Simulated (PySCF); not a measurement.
**CH6AlNO (SMILES [CH3][Al]([NH2])[OH]) at 6 levels**

Aim: a comparison of 6 runs (HF/3-21G, HF/def2-SVP, HF/cc-pVTZ, B3LYP/6-31G*, PBE0/def2-SVP) of CH6AlNO. The job is set up through a Python script.

The results are computed with PySCF 2.14.0.

## (1) The molecule

CH6AlNO has 10 atoms, charge 0, and is taken as a singlet. As SMILES, `[CH3][Al]([NH2])[OH]`. The shape is that of a PBE0-D4/def2-TZVP optimisation. This is one conformer, not always the lowest.

Bond lengths: C1–Al2 1.941 Å, Al2–N3 1.771 Å, Al2–O4 1.701 Å, C1–H5 1.094 Å, C1–H6 1.094 Å, C1–H7 1.093 Å, N3–H8 1.007 Å, N3–H9 1.006 Å, O4–H10 0.955 Å. Some angles: C1–Al2–N3 121.8°, C1–Al2–O4 118.1°, N3–Al2–O4 120.1°, Al2–C1–H5 111.0°, Al2–C1–H6 110.9°, Al2–C1–H7 112.4°, Al2–N3–H8 123.8°, Al2–N3–H9 126.3°, Al2–O4–H10 124.7°, H5–C1–H6 106.7°.

## (2) Energy and gradient at HF/3-21G (run 1)

job.py reads:

```python
# [CH3][Al]([NH2])[OH]
import pyscf.grad
from pyscf import gto

molecule = gto.M(
    atom='''
C   -1.256300   1.059400  -0.079900
Al   0.360100  -0.011800  -0.153900
N    0.497500  -1.553400   0.706800
O    1.665800   0.571500  -1.074400
H   -1.627800   1.276900  -1.085300
H   -1.064700   2.023600   0.399900
H   -2.058000   0.565600   0.474700
H   -0.239800  -1.950800   1.265800
H    1.301300  -2.159000   0.719500
H    2.504900   0.126700  -1.170100
''',
    verbose=4,
    max_memory=1860,
    basis='3-21g',
)

mf = molecule.RHF()
mf.conv_tol = 1e-10
mf.kernel()
if not mf.converged:
    mf = mf.newton().run(mf.mo_coeff, mf.mo_occ)

energy = mf.e_tot
print('Final energy', energy)
grad = mf.Gradients().kernel()
mf.analyze()
```

Started as:

```console
$ OMP_NUM_THREADS=1 python job.py
```

Output:

```text
PySCF version 2.14.0

[... 80 lines left out ...]
One-electron Energy =                 -882.132722914714577
[... 12 lines left out ...]
MO #8   energy= -3.14930305852599  occ= 2
[... 10 lines left out ...]
MO #19  energy= -0.417145175267176 occ= 2
[... 10 lines left out ...]
MO #30  energy= 0.40132019262257   occ= 0
[... 10 lines left out ...]
MO #41  energy= 1.35868180804584   occ= 0
[... 10 lines left out ...]
MO #52  energy= 3.17598821169468   occ= 0
[... 65 lines left out ...]
Dipole moment(X, Y, Z, Debye):  0.59332, -2.16094,  1.04674
```

Run time: 1.4 s. Hardware: 1 thread of Arm Neoverse V2, shared host; peak memory 0.13 GiB.

## (3) Energy and gradient at HF/def2-SVP (run 2)

run.py reads:

```python
from pyscf import gto, scf

mol = gto.M(
    atom='''
C     -2.374063     2.001976    -0.150989
Al     0.680490    -0.022299    -0.290829
N      0.940139    -2.935501     1.335658
O      3.147906     1.079978    -2.030322
H     -3.076096     2.412991    -2.050920
H     -2.011991     3.824050     0.755701
H     -3.889056     1.068829     0.897053
H     -0.453156    -3.686478     2.392015
H      2.459101    -4.079919     1.359658
H      4.733575     0.239428    -2.211169
''',
    charge=0,
    unit='bohr',
    verbose=4,
    max_memory=1860,
    spin=0,
    basis='def2-svp',
)

calc0 = scf.RHF(mol)
calc0.conv_tol = 1e-10
calc0.kernel()
if not calc0.converged:
    calc0 = calc0.newton().run(calc0.mo_coeff, calc0.mo_occ)

e_final = calc0.e_tot
print('E(%s) = %.9f' % ('HF', e_final))
grad = calc0.nuc_grad_method().kernel()
calc0.analyze()
```

Started as:

```console
$ OMP_NUM_THREADS=1 python run.py
```

Output:

```text
PySCF version 2.14.0

[... 90 lines left out ...]
MO #5   energy= -4.85693350768564  occ= 2
[... 16 lines left out ...]
MO #22  energy= 0.144753405559407  occ= 0
[... 16 lines left out ...]
MO #39  energy= 0.812124125056518  occ= 0
[... 16 lines left out ...]
MO #56  energy= 1.46065052377806   occ= 0
[... 16 lines left out ...]
MO #73  energy= 2.55101734232584   occ= 0
[... 16 lines left out ...]
MO #90  energy= 4.14395180759087   occ= 0
[... 103 lines left out ...]
Dipole moment(X, Y, Z, Debye):  0.51761, -1.88943,  0.91315
```

Wall time 4.8 s (1 thread of Arm Neoverse V2, shared host); peak memory 0.18 GiB.

## (4) Energy and forces at HF/cc-pVTZ (run 3)

job.py reads:

```python
from pyscf import gto, scf

system = gto.Mole()
system.atom = '''
C     -2.374063     2.001976    -0.150989
Al     0.680490    -0.022299    -0.290829
N      0.940139    -2.935501     1.335658
O      3.147906     1.079978    -2.030322
H     -3.076096     2.412991    -2.050920
H     -2.011991     3.824050     0.755701
H     -3.889056     1.068829     0.897053
H     -0.453156    -3.686478     2.392015
H      2.459101    -4.079919     1.359658
H      4.733575     0.239428    -2.211169
'''
system.basis = 'cc-pvtz'
system.verbose = 4
system.unit = 'bohr'
system.spin = 0
system.max_memory = 1860
system.build()

mf = scf.RHF(system)
mf.conv_tol = 1e-10
mf.kernel()
if not mf.converged:
    mf = mf.newton().run(mf.mo_coeff, mf.mo_occ)

etot = mf.e_tot
print(f'total energy: {etot:.8f} hartree')
grad = mf.nuc_grad_method().kernel()
mf.analyze()
```

Started as:

```console
$ OMP_NUM_THREADS=1 python job.py
```

Output:

```text
PySCF version 2.14.0

[... 110 lines left out ...]
MO #23  energy= 0.145457992448502  occ= 0
[... 36 lines left out ...]
MO #60  energy= 0.961343453328439  occ= 0
[... 36 lines left out ...]
MO #97  energy= 2.12142822107835   occ= 0
[... 36 lines left out ...]
MO #134 energy= 3.76013568903327   occ= 0
[... 36 lines left out ...]
MO #171 energy= 5.02836180759121   occ= 0
[... 36 lines left out ...]
MO #208 energy= 13.1101127413098   occ= 0
[... 221 lines left out ...]
Dipole moment(X, Y, Z, Debye):  0.40498, -1.69381,  0.84129
```

It took 1.7 min on 1 thread of Arm Neoverse V2, shared host; peak memory 0.13 GiB.

Runs 4 to 5 aren't shown in full; the table further down has their settings and results.

## (5) Energy and gradient at PBE0/def2-SVP (run 6)

job.py reads:

```python
# [CH3][Al]([NH2])[OH]
from pyscf import gto, dft

mol = gto.M(
    atom=[
    ('C', (-1.256300, 1.059400, -0.079900)),
    ('Al', (0.360100, -0.011800, -0.153900)),
    ('N', (0.497500, -1.553400, 0.706800)),
    ('O', (1.665800, 0.571500, -1.074400)),
    ('H', (-1.627800, 1.276900, -1.085300)),
    ('H', (-1.064700, 2.023600, 0.399900)),
    ('H', (-2.058000, 0.565600, 0.474700)),
    ('H', (-0.239800, -1.950800, 1.265800)),
    ('H', (1.301300, -2.159000, 0.719500)),
    ('H', (2.504900, 0.126700, -1.170100)),
],
    max_memory=1860,
    spin=0,
    verbose=3,
    basis='def2-svp',
    charge=0,
)

myscf = dft.RKS(mol, xc='pbe0')
myscf.conv_tol = 1e-10
myscf.grids.level = 5
myscf.kernel()
if not myscf.converged:
    myscf = myscf.newton().run(myscf.mo_coeff, myscf.mo_occ)

etot = myscf.e_tot
print('E(%s) = %.9f' % ('PBE0', etot))
grad = myscf.nuc_grad_method().kernel()
myscf.analyze()
```

Started as:

```console
$ OMP_NUM_THREADS=1 python job.py
```

Output:

```text
converged SCF energy = -413.704546097432
[... 24 lines left out ...]
MO #15  energy= -0.393931020168382 occ= 2
[... 14 lines left out ...]
MO #30  energy= 0.204324628251239  occ= 0
[... 14 lines left out ...]
MO #45  energy= 0.717371217784709  occ= 0
[... 14 lines left out ...]
MO #60  energy= 1.38103619991855   occ= 0
[... 14 lines left out ...]
MO #75  energy= 2.29396563934352   occ= 0
[... 14 lines left out ...]
MO #90  energy= 3.7508999106271    occ= 0
[... 11 lines left out ...]
Dipole moment(X, Y, Z, Debye):  0.49881, -1.79547,  0.86757
```

It took 26 s on 1 thread of Arm Neoverse V2, shared host; peak memory 0.88 GiB.

## (6) Overview of the runs

| run | level | integration grid | Cartesian functions | energy (Eh) | dipole moment (D) | HOMO energy (eV) | LUMO energy (eV) | wall time |
| --- | --- | --- | --- | --- | --- | --- | --- | --- |
| 1 | HF/3-21G | – | no | -410.438125 | 2.47 | -10.39 | 3.90 | 1.4 s |
| 2 | HF/def2-SVP | – | no | -412.488070 | 2.16 | -10.70 | 3.17 | 4.8 s |
| 3 | HF/cc-pVTZ | – | no | -412.779643 | 1.93 | -10.74 | 2.87 | 1.7 min |
| 4 | B3LYP/6-31G* (spherical functions) | 5 | no | -414.211822 | 2.06 | -6.62 | 0.31 | 22 s |
| 5 | B3LYP/6-31G* (Cartesian functions) | 5 | yes | -414.216923 | 2.06 | -6.62 | 0.28 | 23 s |
| 6 | PBE0/def2-SVP | 5 | no | -413.704546 | 2.06 | -7.02 | 0.51 | 26 s |

## (7) Summary of results

| quantity | value |
| --- | --- |
| run 6: total energy | -413.70455 Eh |
| run 6: dipole moment | 2.06 D |
| run 6: HOMO energy | -7.02 eV |
| run 6: LUMO energy | 0.51 eV |
| run 6: HOMO–LUMO gap | 7.53 eV |
| run 6: largest force on an atom | 0.329 eV/Å |

What this shows: The dipole moment (its size) runs from 1.93 D (HF/cc-pVTZ) to 2.47 D (HF/3-21G). The HOMO–LUMO gap runs from 6.90 eV (B3LYP/6-31G*) to 14.29 eV (HF/3-21G). The two ends differ in method and basis. Totals of different functionals can't be ranked against each other. All runs together took 3 min, the longest 1.7 min.
